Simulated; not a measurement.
# B6Cl: from a guess to a relaxed structure

Where does this trial cell of B6Cl go when cell and atoms are let free?

Program: an electronic-structure code. Level of theory: DFT PBE, scalar-relativistic, plane waves, PAW. These are calculated values, not measurements.

## (1) The system as given

Symmetry: Pm-3m, No. 221, cubic system. Conventional cell: a = 4.246 Å, b = 4.246 Å, c = 4.246 Å, α = 90.00°, β = 90.00°, γ = 90.00°. B (site symmetry 4mm) is surrounded by 5 B at 1.76 Å. Around Cl (site symmetry m-3m) lie 24 B at 3.13 Å.

Structure file:

```xyz
7
Lattice="4.2459 0.0000 0.0000 0.0000 4.2459 0.0000 0.0000 0.0000 4.2459" Properties=species:S:1:pos:R:3 pbc="T T T"
B     0.8789    2.1229    2.1229
B     2.1229    0.8789    2.1229
B     3.3670    2.1229    2.1229
B     2.1229    3.3670    2.1229
B     2.1229    2.1229    0.8789
B     2.1229    2.1229    3.3670
Cl    0.0000    0.0000    0.0000
```

Recipe of the guess: species swapped into a database cell of YbB6 (Pm-3m, No. 221), with Cl on the Yb sites. Lengths come from tabulated atomic sizes and are only a guess.

## (2) Probe: one point on a coarse mesh

input.yaml

```yaml
crystal:
  lattice:
    - [4.24587423, 0.0, 0.0]
    - [0.0, 4.24587423, 0.0]
    - [0.0, 0.0, 4.24587423]
  atoms:
    - { symbol: B, position: [0.207, 0.5, 0.5] }
    - { symbol: B, position: [0.5, 0.207, 0.5] }
    - { symbol: B, position: [0.793, 0.5, 0.5] }
    - { symbol: B, position: [0.5, 0.793, 0.5] }
    - { symbol: B, position: [0.5, 0.5, 0.207] }
    - { symbol: B, position: [0.5, 0.5, 0.793] }
    - { symbol: Cl, position: [0.0, 0.0, 0.0] }
basis:
  ecutwfc: 420
kpoints:
  mp_grid: { grid: [4, 4, 4] }
hamiltonian:
  xc: pbe
scf:
  occupations: { method: gaussian, width: 0.1 }
  lower_state_search: "off"
output:
  forces: true
  stress: true
  eigenvalues: true
```

Started as:

```console
> dft run input.yaml --threads 1 --pin off --max-ram 2048MiB --backend cpu --events-out ev --progress --plain --runs-dir out
```

The log of the run:

```text
[... 34 lines left out ...]
SCF 1 converged in 7 iterations: F = -2010.448830 eV  dr2 = 3.82e-9
SCF converged after 7 iterations
Free energy (F): -2010.448830 eV
Harris-Foulkes:  -2010.448830 eV  (|F-HF|=6.91e-9)
Internal energy: -2010.436159 eV  (E = F + TS)
E sigma→0 (E₀):  -2010.442494 eV
Entropy (-TS):   -0.012671 eV (-1.810 meV/atom)
Fermi energy:    4.476336 eV
--- Per-component energies (eV) ---
  E_band       = -9.369703
  E_kinetic    = 442.042271
  E_local      = -442.528835  (includes V_loc(G=0)·N_el)
  E_nonlocal   = 101.979696
  E_hartree    = 122.512228
  E_xc         = -294.510094
  E_vxc        = -343.528892  (∫ρ·V_xc dr)
  E_paw        = -1130.378258  (= ΣΔE_a)
  E_vpaw       = -12.358206  (= ΣTr[D̂ρ^β])
  E_aug_tail   = 0.000079  (compensation charges beyond the density's cutoff)
  E_ewald      = -809.553247
  E_smearing   = -0.012671  (= −TS)
  E_closure    = -0.000000  (closes the sum)
  Σ components = -2010.448830   (vs F -2010.448830, Δ=0.00e0)
--- Forces (eV/Å), atoms counted from 1 ---
  atom   1  B     -2.50079902    -0.00000000     0.00000000
  atom   2  B      0.00000000    -2.50079902     0.00000000
  atom   3  B      2.50079902     0.00000000     0.00000000
  atom   4  B     -0.00000000     2.50079902     0.00000000
  atom   5  B      0.00000000    -0.00000000    -2.50079902
  atom   6  B      0.00000000    -0.00000000     2.50079902
  atom   7  Cl    -0.00000000     0.00000000    -0.00000000
  max |Σ_I F_I| component: 4.46e-16 eV/Å
--- Stress (GPa, compression-positive) ---
       -0.087676      -0.000000      -0.000000
       -0.000000      -0.087676       0.000000
        0.000000       0.000000      -0.087676
  P = ⅓ Tr σ = -0.0877 GPa (-0.877 kbar)
--- Band table (eV; the first three rows and the last of 10) ---
  k-point 0: bands = ["-10.1145", "-8.4736", "-1.3525", "-1.3525", "-1.3525", "-0.0773", "1.0683", "1.0683", "3.0119", "3.0119", "3.0119", "5.2248", "5.2248", "5.2248", "9.0486", "9.0486", "9.0486", "13.6653"]
  k-point 1: bands = ["-9.9386", "-8.6092", "-2.2716", "-1.0812", "-1.0812", "-0.3701", "1.1647", "2.4327", "2.4327", "2.5131", "3.4299", "4.8459", "4.8459", "5.2821", "8.2218", "9.9862", "9.9862", "13.2376"]
  k-point 2: bands = ["-9.6942", "-8.8190", "-2.7886", "-0.7039", "-0.7017", "-0.7017", "1.2685", "1.7080", "1.7080", "3.6750", "3.9663", "4.7287", "4.7287", "5.3412", "7.5992", "10.3756", "10.3756", "12.6501"]
  k-point 9: bands = ["-9.4984", "-8.4350", "-2.4762", "-2.4762", "-2.4762", "0.2577", "0.2577", "0.2577", "4.3642", "4.3642", "4.3642", "4.7988", "4.7988", "4.7988", "10.7716", "13.8861", "13.8861", "13.8861"]
```

Wall time 1.2 s (1 thread of Arm Neoverse V1, shared host); peak memory 0.29 GiB.

The probe gives pressure -0.1 GPa, largest force 2.50 eV/Å, gap on this mesh none (metal). A cheap, loose relaxation comes first.

## (3) Rough relaxation on the coarse mesh

input.yaml: that of step 2 with these lines changed.

```diff
@@ -26 +26,6 @@
   eigenvalues: true
+relax:
+  adjacent_minimum: "off"
+  f_tol: 0.04
+  max_steps: 70
+  cell: { stress_tol: 0.4 }
```

Started as:

```console
> dft run input.yaml --threads 1 --pin off --max-ram 2048MiB --backend cpu --events-out ev --progress --plain --runs-dir out
```

The log of the run:

```text
Warning: RAYON_NUM_THREADS=1 ignored (pool sized by the plan → 1); use --threads N
Engine: dft, aarch64-unknown-linux-gnu
Pseudopotentials: kind: paw
Pseudopotential: B, paw, valence charge 3, recommended cutoff 420 eV (normal), B.paw
Pseudopotential: Cl, paw, valence charge 7, recommended cutoff 420 eV (normal), Cl.paw
Functional definition: PBE
  parameter kappa = 0.804
  parameter beta = 0.06672455060314922
  exchange = pbe_x(kappa = kappa, mu = beta*pi^2/3)
  correlation = pbe_c(beta = beta)
Crystal: 7 atoms, lattice volume = 76.542 Å³
Basis set: ecut = 420 eV, 1503 PW (Γ), exchange–correlation on 60×60×60 points (8 copies of the dense FFT grid, shifted against one another)
Bands: 20, of which v1, the nominal top of the filled ones, is band 13 counted from 1 (12 counted from 0)
Symmetry: 48 space group operations
Space group: Pm-3m (ITA 221), of the structure as read, at distance tolerance 4.2e-5 Å
k-points: 10 of 64
Non-local potential: B, projectors of the file, l = 0: 2, l = 1: 2, l = 2: 1
Non-local potential: Cl, projectors of the file, l = 0: 2, l = 1: 2, l = 2: 2
PAW form: soft (Blöchl's): semilocal exchange-correlation on the pseudo side does not see the compensation charge
PAW one-centre angular grid: B, 110 points (default); XC on 64 Gauss nodes
PAW one-centre angular grid: Cl, 110 points (default); XC on 64 Gauss nodes
Initial density: superposition of atomic densities (neutral atoms: chi_scale 0, normalization atom), corrected by the library's trained network
Initial wavefunctions: pseudopotential atomic-orbital guess
Functional: x = pbe(κ = 0.804, μ = 0.2195149727645171), c = pbe(β = 0.06672455060314922)
SCF iter   1: F=—  HF=-2010.998306 eV  |F-HF|=—  |Δ(HF+E_count)|=         —  Δρ=3.79e-2  dr2=3.17e0  ethr=1.77e-3  ⟨swp⟩=6.5  Hψ=1072  notcnv=0  defer=6
preconditioner: auto → Resta (q_TF=auto, 2.264 Å⁻¹)  ε∞=4.8  [insulator: Δε(μ)=0.153 eV  Ē_g=10.949 eV  σ=0.100 eV  W_gap=0.72  n_scr=18 (ndim 8)  ℏωp=21.2 eV  f_vac=0.000  D(μ)=3.94/eV (n_scr^D=32)  ε∞_Penn≈4.8]
SCF iter   2: F=—  HF=-2010.637424 eV  |F-HF|=—  |Δ(HF+E_count)|=   3.61e-1  Δρ=2.15e-2  dr2=1.08e0  ethr=1.77e-3  ⟨swp⟩=1.8  Hψ=311  notcnv=0  defer=9
SCF iter   3: F=—  HF=-2010.449240 eV  |F-HF|=—  |Δ(HF+E_count)|=   1.88e-1  Δρ=2.22e-3  dr2=4.98e-3  ethr=1.77e-3  ⟨swp⟩=2.3  Hψ=302  notcnv=0  defer=9
SCF iter   4: F=—  HF=-2010.448807 eV  |F-HF|=—  |Δ(HF+E_count)|=   4.33e-4  Δρ=3.30e-4  dr2=6.64e-5  ethr=1.99e-5  ⟨swp⟩=2.6  Hψ=408  notcnv=0  defer=14
SCF iter   5: F=—  HF=-2010.448828 eV  |F-HF|=—  |Δ(HF+E_count)|=   2.05e-5  Δρ=7.28e-5  dr2=3.55e-6  ethr=2.66e-7  ⟨swp⟩=2.2  Hψ=307  notcnv=0  defer=14
SCF iter   6: F=—  HF=-2010.448830 eV  |F-HF|=—  |Δ(HF+E_count)|=   2.29e-6  Δρ=1.19e-5  dr2=1.09e-7  ethr=1.42e-8  ⟨swp⟩=2.9  Hψ=325  notcnv=0  defer=14
SCF iter   7: F=-2010.448830 eV  HF=-2010.448830 eV  |F-HF|=6.95e-9  |Δ(HF+E_count)|=   2.03e-7  Δρ=2.12e-6  dr2=3.81e-9  ethr=4.00e-10  ⟨swp⟩=9.7  Hψ=1043  notcnv=0
SCF 1 converged in 7 iterations: F = -2010.448830 eV  dr2 = 3.81e-9
relax step   1: F+E_penalty+E_count = -2010.44883001 eV  Δ(F+E_penalty+E_count) = +0.000e0 eV  max|allowed force component| = 2.501e0 eV/Å  Δτ_max = 0.0000 Å  P = -0.088 GPa  Ω = 76.542 Å³  (7 SCF iters, dr2 threshold 1.00e-7 eV, accepted)
Crystal: 7 atoms, lattice volume = 74.221 Å³
Basis set: ecut = 420 eV, 1419 PW (Γ), exchange–correlation on 60×60×60 points (8 copies of the dense FFT grid, shifted against one another)
Initial density: handed on by an earlier stage of this run
Initial wavefunctions: those handed on with the density
iter 1 solved again at ethr=4.87e-4 eV; its pass at ethr=3.10e-3 eV (dr2=1.22e-1 eV) is discarded
SCF iter   1: F=—  HF=-2010.758542 eV  |F-HF|=—  |Δ(HF+E_count)|=         —  Δρ=1.06e-2  dr2=1.23e-1  ethr=4.87e-4  ⟨swp⟩=1.6  Hψ=1190  notcnv=0
preconditioner: auto → Resta (q_TF=auto, 2.276 Å⁻¹)  ε∞=4.7  [insulator: Δε(μ)=0.228 eV  Ē_g=11.147 eV  σ=0.100 eV  W_gap=0.89  n_scr=18 (ndim 8)  ℏωp=21.6 eV  f_vac=0.000  D(μ)=2.03/eV (n_scr^D=18)  ε∞_Penn≈4.7]
SCF iter   2: F=—  HF=-2010.735257 eV  |F-HF|=—  |Δ(HF+E_count)|=   2.33e-2  Δρ=5.55e-3  dr2=3.80e-2  ethr=4.87e-4  ⟨swp⟩=1.0  Hψ=200  notcnv=0
SCF iter   3: F=—  HF=-2010.725545 eV  |F-HF|=—  |Δ(HF+E_count)|=   9.71e-3  Δρ=5.18e-4  dr2=3.66e-4  ethr=1.52e-4  ⟨swp⟩=2.1  Hψ=272  notcnv=0
SCF iter   4: F=—  HF=-2010.725562 eV  |F-HF|=—  |Δ(HF+E_count)|=   1.71e-5  Δρ=9.28e-5  dr2=9.67e-6  ethr=1.47e-6  ⟨swp⟩=2.5  Hψ=351  notcnv=0
iter 5 did not close the SCF: its close was put off for the readings that it lacked (scf_convergence_deferred on its scf_iter line)
SCF iter   5: F=-2010.725568 eV  HF=-2010.725568 eV  |F-HF|=4.48e-7  |Δ(HF+E_count)|=   5.85e-6  Δρ=2.51e-5  dr2=5.38e-7  ethr=3.87e-8  ⟨swp⟩=2.2  Hψ=291  notcnv=0
SCF iter   6: F=-2010.725568 eV  HF=-2010.725568 eV  |F-HF|=1.49e-8  |Δ(HF+E_count)|=   6.84e-7  Δρ=3.28e-6  dr2=7.73e-9  ethr=2.15e-9  ⟨swp⟩=5.0  Hψ=870  notcnv=0
SCF 2 converged in 6 iterations: F = -2010.725568 eV  dr2 = 7.73e-9
relax step   2: F+E_penalty+E_count = -2010.72556850 eV  Δ(F+E_penalty+E_count) = -2.767e-1 eV  max|allowed force component| = 1.144e0 eV/Å  Δτ_max = 0.0261 Å  P = +2.300 GPa  Ω = 74.221 Å³  energy of the carried Pulay correction = +3.030e-3 eV  (6 SCF iters, dr2 threshold 7.00e-7 eV, accepted)
Crystal: 7 atoms, lattice volume = 74.570 Å³
iter 1 solved again at ethr=4.16e-4 eV; its pass at ethr=3.10e-3 eV (dr2=1.04e-1 eV) is discarded
SCF iter   1: F=—  HF=-2010.813143 eV  |F-HF|=—  |Δ(HF+E_count)|=         —  Δρ=7.97e-3  dr2=1.03e-1  ethr=4.16e-4  ⟨swp⟩=1.6  Hψ=1135  notcnv=0
preconditioner: auto → Kerker (q_TF=auto, 2.274 Å⁻¹)  [metal: Δε(μ)=0.071 eV  Ē_g=11.072 eV  σ=0.100 eV  W_gap=0.37  n_scr=18 (ndim 8)  ℏωp=21.5 eV  f_vac=0.000  D(μ)=5.89/eV (n_scr^D=80)]
SCF iter   2: F=—  HF=-2010.797348 eV  |F-HF|=—  |Δ(HF+E_count)|=   1.58e-2  Δρ=4.23e-3  dr2=3.23e-2  ethr=4.14e-4  ⟨swp⟩=1.0  Hψ=200  notcnv=0
preconditioner: auto → Resta (q_TF=auto, 2.274 Å⁻¹)  ε∞=4.8  [insulator: Δε(μ)=0.101 eV  Ē_g=11.068 eV  σ=0.100 eV  W_gap=0.51  n_scr=18 (ndim 8)  ℏωp=21.5 eV  f_vac=0.000  D(μ)=5.19/eV (n_scr^D=56)  ε∞_Penn≈4.8]
SCF iter   3: F=—  HF=-2010.789922 eV  |F-HF|=—  |Δ(HF+E_count)|=   7.43e-3  Δρ=3.64e-4  dr2=2.76e-4  ethr=1.29e-4  ⟨swp⟩=2.4  Hψ=281  notcnv=0
SCF iter   4: F=—  HF=-2010.789896 eV  |F-HF|=—  |Δ(HF+E_count)|=   2.58e-5  Δρ=7.50e-5  dr2=5.75e-6  ethr=1.10e-6  ⟨swp⟩=2.2  Hψ=294  notcnv=0
iter 5 did not close the SCF: its close was put off for the readings that it lacked (scf_convergence_deferred on its scf_iter line)
SCF iter   5: F=-2010.789897 eV  HF=-2010.789897 eV  |F-HF|=2.22e-7  |Δ(HF+E_count)|=   1.10e-6  Δρ=1.77e-5  dr2=2.34e-7  ethr=2.30e-8  ⟨swp⟩=2.2  Hψ=314  notcnv=0
SCF iter   6: F=-2010.789897 eV  HF=-2010.789897 eV  |F-HF|=6.97e-9  |Δ(HF+E_count)|=   2.92e-7  Δρ=2.34e-6  dr2=5.46e-9  ethr=9.35e-10  ⟨swp⟩=3.4  Hψ=876  notcnv=0
SCF 3 converged in 6 iterations: F = -2010.789897 eV  dr2 = 5.46e-9
relax step   3: F+E_penalty+E_count = -2010.78989725 eV  Δ(F+E_penalty+E_count) = -6.433e-2 eV  max|allowed force component| = 1.468e-2 eV/Å  Δτ_max = 0.0182 Å  P = +1.073 GPa  Ω = 74.570 Å³  energy of the carried Pulay correction = +2.568e-3 eV  (6 SCF iters, dr2 threshold 7.00e-7 eV, accepted)
Crystal: 7 atoms, lattice volume = 75.222 Å³
iter 1 solved again at ethr=8.34e-5 eV; its pass at ethr=3.10e-3 eV (dr2=2.09e-2 eV) is discarded
SCF iter   1: F=—  HF=-2010.794625 eV  |F-HF|=—  |Δ(HF+E_count)|=         —  Δρ=2.98e-3  dr2=2.09e-2  ethr=8.34e-5  ⟨swp⟩=1.7  Hψ=943  notcnv=0
preconditioner: auto → Resta (q_TF=auto, 2.271 Å⁻¹)  ε∞=4.8  [insulator: Δε(μ)=0.099 eV  Ē_g=11.021 eV  σ=0.100 eV  W_gap=0.51  n_scr=18 (ndim 8)  ℏωp=21.4 eV  f_vac=0.000  D(μ)=5.21/eV (n_scr^D=56)  ε∞_Penn≈4.8]
SCF iter   2: F=—  HF=-2010.792198 eV  |F-HF|=—  |Δ(HF+E_count)|=   2.43e-3  Δρ=1.61e-3  dr2=6.45e-3  ethr=8.34e-5  ⟨swp⟩=1.0  Hψ=200  notcnv=0
SCF iter   3: F=—  HF=-2010.791033 eV  |F-HF|=—  |Δ(HF+E_count)|=   1.16e-3  Δρ=1.60e-4  dr2=3.22e-5  ethr=2.58e-5  ⟨swp⟩=1.0  Hψ=200  notcnv=0
SCF iter   4: F=—  HF=-2010.791037 eV  |F-HF|=—  |Δ(HF+E_count)|=   4.39e-6  Δρ=3.94e-5  dr2=8.19e-7  ethr=1.29e-7  ⟨swp⟩=2.1  Hψ=309  notcnv=0
iter 5 did not close the SCF: its close was put off for the readings that it lacked (scf_convergence_deferred on its scf_iter line)
SCF iter   5: F=-2010.791038 eV  HF=-2010.791038 eV  |F-HF|=2.22e-8  |Δ(HF+E_count)|=   9.04e-7  Δρ=5.90e-6  dr2=3.20e-8  ethr=3.28e-9  ⟨swp⟩=2.0  Hψ=299  notcnv=0
SCF iter   6: F=-2010.791038 eV  HF=-2010.791038 eV  |F-HF|=3.91e-9  |Δ(HF+E_count)|=   3.10e-8  Δρ=1.68e-6  dr2=2.49e-9  ethr=1.28e-10  ⟨swp⟩=1.5  Hψ=589  notcnv=0
SCF 4 converged in 6 iterations: F = -2010.791038 eV  dr2 = 2.49e-9
relax step   4: F+E_penalty+E_count = -2010.79103832 eV  Δ(F+E_penalty+E_count) = -1.141e-3 eV  max|allowed force component| = 1.328e-2 eV/Å  Δτ_max = 0.0006 Å  P = -0.084 GPa  Ω = 75.222 Å³  energy of the carried Pulay correction = +1.712e-3 eV  (6 SCF iters, dr2 threshold 7.00e-7 eV, accepted)
Initial wavefunctions: pseudopotential atomic-orbital guess (no wavefunctions were taken with the density)
iter 1 solved again at ethr=2.54e-8 eV; its pass at ethr=3.10e-3 eV (dr2=6.34e-6 eV) is discarded
SCF iter   1: F=—  HF=-2010.789447 eV  |F-HF|=—  |Δ(HF+E_count)|=         —  Δρ=4.10e-5  dr2=1.96e-7  ethr=2.54e-8  ⟨swp⟩=3.5  Hψ=1669  notcnv=0
preconditioner: auto → Resta (q_TF=auto, 2.271 Å⁻¹)  ε∞=4.8  [insulator: Δε(μ)=0.133 eV  Ē_g=11.012 eV  σ=0.100 eV  W_gap=0.65  n_scr=18 (ndim 8)  ℏωp=21.4 eV  f_vac=0.000  D(μ)=4.38/eV (n_scr^D=32)  ε∞_Penn≈4.8]
SCF iter   2: F=—  HF=-2010.789459 eV  |F-HF|=—  |Δ(HF+E_count)|=   1.20e-5  Δρ=2.16e-5  dr2=4.84e-8  ethr=7.83e-10  ⟨swp⟩=2.1  Hψ=301  notcnv=0
iter 3 did not close the SCF: its close was put off for the readings that it lacked (scf_convergence_deferred on its scf_iter line)
SCF iter   3: F=-2010.789459 eV  HF=-2010.789459 eV  |F-HF|=5.45e-10  |Δ(HF+E_count)|=   2.96e-7  Δρ=1.02e-6  dr2=3.44e-10  ethr=1.94e-10  ⟨swp⟩=2.1  Hψ=316  notcnv=0
iter 4 did not close the SCF: its close was put off for the readings that it lacked (scf_convergence_deferred on its scf_iter line)
SCF iter   4: F=-2010.789459 eV  HF=-2010.789459 eV  |F-HF|=2.23e-11  |Δ(HF+E_count)|=  6.92e-10  Δρ=1.20e-7  dr2=1.05e-11  ethr=1.37e-12  ⟨swp⟩=2.0  Hψ=301  notcnv=0
iter 5 did not close the SCF: its close was put off for the readings that it lacked (scf_convergence_deferred on its scf_iter line)
SCF iter   5: F=-2010.789459 eV  HF=-2010.789459 eV  |F-HF|=1.59e-12  |Δ(HF+E_count)|=  2.36e-11  Δρ=3.29e-8  dr2=9.78e-13  ethr=1.00e-12  ⟨swp⟩=1.0  Hψ=200  notcnv=0
iter 6 did not close the SCF: its close was put off for the readings that it lacked (scf_convergence_deferred on its scf_iter line)
SCF iter   6: F=-2010.789459 eV  HF=-2010.789459 eV  |F-HF|=9.09e-13  |Δ(HF+E_count)|=  9.09e-13  Δρ=2.85e-9  dr2=8.64e-15  ethr=1.00e-12  ⟨swp⟩=1.0  Hψ=200  notcnv=0
SCF iter   7: F=-2010.789459 eV  HF=-2010.789459 eV  |F-HF|=4.55e-13  |Δ(HF+E_count)|=  9.09e-13  Δρ=5.23e-10  dr2=1.01e-16  ethr=1.00e-12  ⟨swp⟩=1.1  Hψ=462  notcnv=0
SCF 5 converged in 7 iterations: F = -2010.789459 eV  dr2 = 1.01e-16
relax step   5: F+E_penalty+E_count = -2010.78945936 eV  Δ(F+E_penalty+E_count) = +1.579e-3 eV  max|allowed force component| = 1.404e-2 eV/Å  Δτ_max = 0.0000 Å  P = -0.117 GPa  Ω = 75.222 Å³  stress off target by 1.17e-1 GPa  SCF on the basis re-selected at this cell (its energy is not comparable with the rows above)  (7 SCF iters)
basis re-selected at this cell: Δ(F+E_penalty+E_count) = +1.579e-3 eV, ΔP = -0.033 GPa vs the last step (what re-selecting the basis moved, of the pressure what is left beyond the Pulay correction that the steps carried, after the strain that the cell walked since its last selection, with what the two solves' SCF thresholds leave and, on support functions, any second-order correction that the steps lacked; it is no measure of the basis error at this ecutwfc). This SCF's stress stands 1.17e-1 GPa from its target on what of the cell is left free (relax.cell.stress_tol is 4.00e-1 GPa) and its largest allowed force component is 1.40e-2 eV/Å (relax.f_tol is 4.00e-2 eV/Å): within both
SCF converged after 7 iterations
Free energy (F): -2010.789459 eV
Harris-Foulkes:  -2010.789459 eV  (|F-HF|=4.55e-13)
Internal energy: -2010.767566 eV  (E = F + TS)
E sigma→0 (E₀):  -2010.778512 eV
Entropy (-TS):   -0.021894 eV (-3.128 meV/atom)
Fermi energy:    4.876310 eV
--- Per-component energies (eV) ---
  E_band       = -2.165856
  E_kinetic    = 440.654518
  E_local      = -415.242634  (includes V_loc(G=0)·N_el)
  E_nonlocal   = 102.636491
  E_hartree    = 112.820219
  E_xc         = -294.465017
  E_vxc        = -343.478334  (∫ρ·V_xc dr)
  E_paw        = -1130.385823  (= ΣΔE_a)
  E_vpaw       = -12.376413  (= ΣTr[D̂ρ^β])
  E_aug_tail   = 0.000078  (compensation charges beyond the density's cutoff)
  E_ewald      = -826.785398
  E_smearing   = -0.021894  (= −TS)
  E_closure    = -0.000000  (closes the sum)
  Σ components = -2010.789459   (vs F -2010.789459, Δ=0.00e0)
--- Forces (eV/Å), atoms counted from 1 ---
  atom   1  B     -0.01404052     0.00000000    -0.00000000
  atom   2  B      0.00000000    -0.01404052    -0.00000000
  atom   3  B      0.01404052    -0.00000000     0.00000000
  atom   4  B     -0.00000000     0.01404052     0.00000000
  atom   5  B      0.00000000     0.00000000    -0.01404052
  atom   6  B     -0.00000000    -0.00000000     0.01404052
  atom   7  Cl     0.00000000     0.00000000     0.00000000
  max |Σ_I F_I| component: 8.67e-18 eV/Å
--- Stress (GPa, compression-positive) ---
       -0.117036      -0.000000      -0.000000
       -0.000000      -0.117036      -0.000000
       -0.000000      -0.000000      -0.117036
  P = ⅓ Tr σ = -0.1170 GPa (-1.170 kbar)
--- Band table (eV; the first three rows and the last of 10) ---
  k-point 0: bands = ["-9.8371", "-7.6756", "-0.8894", "-0.8894", "-0.8894", "0.1134", "0.7739", "0.7739", "3.3495", "3.3495", "3.3495", "5.9534", "5.9534", "5.9534", "8.8513", "8.8513", "8.8513", "13.6131", "13.6131", "14.3924"]
  k-point 1: bands = ["-9.6756", "-7.7921", "-2.0091", "-0.5756", "-0.5756", "-0.2246", "0.8667", "2.4512", "2.7475", "2.7475", "3.7195", "5.3432", "5.3432", "6.0217", "8.0431", "9.9537", "9.9537", "13.2111", "14.1915", "14.5337"]
  k-point 2: bands = ["-9.4753", "-7.9564", "-2.5661", "-0.5710", "-0.0981", "-0.0981", "0.9667", "1.9151", "1.9151", "3.8379", "3.9846", "5.1616", "5.1616", "6.0926", "7.4309", "10.3254", "10.3254", "12.8148", "13.3081", "15.7386"]
  k-point 9: bands = ["-9.2571", "-7.4212", "-2.2609", "-2.2609", "-2.2609", "0.3635", "0.3635", "0.3635", "4.5591", "4.5591", "4.5591", "5.1902", "5.1902", "5.1902", "12.2125", "13.5257", "13.5257", "13.5257", "14.2771", "14.2771"]
--- Relaxed structure (4 steps of the walk, 4 accepted, 1 SCFs on fresh bases) ---
  F+E_penalty+E_count = -2010.78945936 eV   max|allowed force component| = 1.404e-2 eV/Å   (the final SCF, on the basis selected at the relaxed cell)
  cell:  # Å, volume = 75.2217 Å³
    - [4.2213152747728, -1.283953296258157e-34, -5.135813185032628e-34]
    - [-6.419766481290786e-34, 4.2213152747728, -3.2098832406453924e-35]
    - [-3.209883240645393e-34, -3.2098832406453924e-35, 4.2213152747728]
  atoms:
    - { symbol: B, position: [0.19669778960865936, 0.5, 0.5] }
    - { symbol: B, position: [0.5, 0.19669778960865933, 0.5] }
    - { symbol: B, position: [0.8033022103913408, 0.5, 0.5] }
    - { symbol: B, position: [0.5, 0.8033022103913408, 0.5] }
    - { symbol: B, position: [0.5, 0.5, 0.19669778960865936] }
    - { symbol: B, position: [0.5, 0.5, 0.8033022103913408] }
    - { symbol: Cl, position: [4.705814655904579e-19, 3.6114391545313924e-19, 3.574959971152291e-19] }
```

Wall time 6.2 s (1 thread of Arm Neoverse V1, shared host); peak memory 0.3 GiB.

Step by step:

| step | E - E(step 1) (eV/cell) | largest force component (eV/Å) | pressure (GPa) | volume (Å³) |
| --- | --- | --- | --- | --- |
| 1 | 0.0000 | 2.5008 | -0.09 | 76.54 |
| 2 | -0.2767 | 1.1439 | 2.30 | 74.22 |
| 3 | -0.3411 | 0.0147 | 1.07 | 74.57 |
| 4 | -0.3422 | 0.0133 | -0.08 | 75.22 |
| 5 | -0.3406 | 0.0140 | -0.12 | 75.22 |

Step 1 is the start. Step 5 repeats the geometry before it on a plane-wave basis chosen anew for that cell, so its energy need not be comparable with the rows above.

|  | before | after | change |
| --- | --- | --- | --- |
| a (Å) | 4.246 | 4.221 | -0.6 % |
| b (Å) | 4.246 | 4.221 | -0.6 % |
| c (Å) | 4.246 | 4.221 | -0.6 % |
| volume (Å³/atom) | 10.93 | 10.75 | -1.7 % |
| shortest distance (Å) | 1.758 | 1.661 | -5.5 % |
| space group (0.01 Å) | Pm-3m | Pm-3m | same |

Forces and stress were held to the start's 48 operations: a distortion of lower symmetry was not tested.

(Part 1 of 2 ends here.)
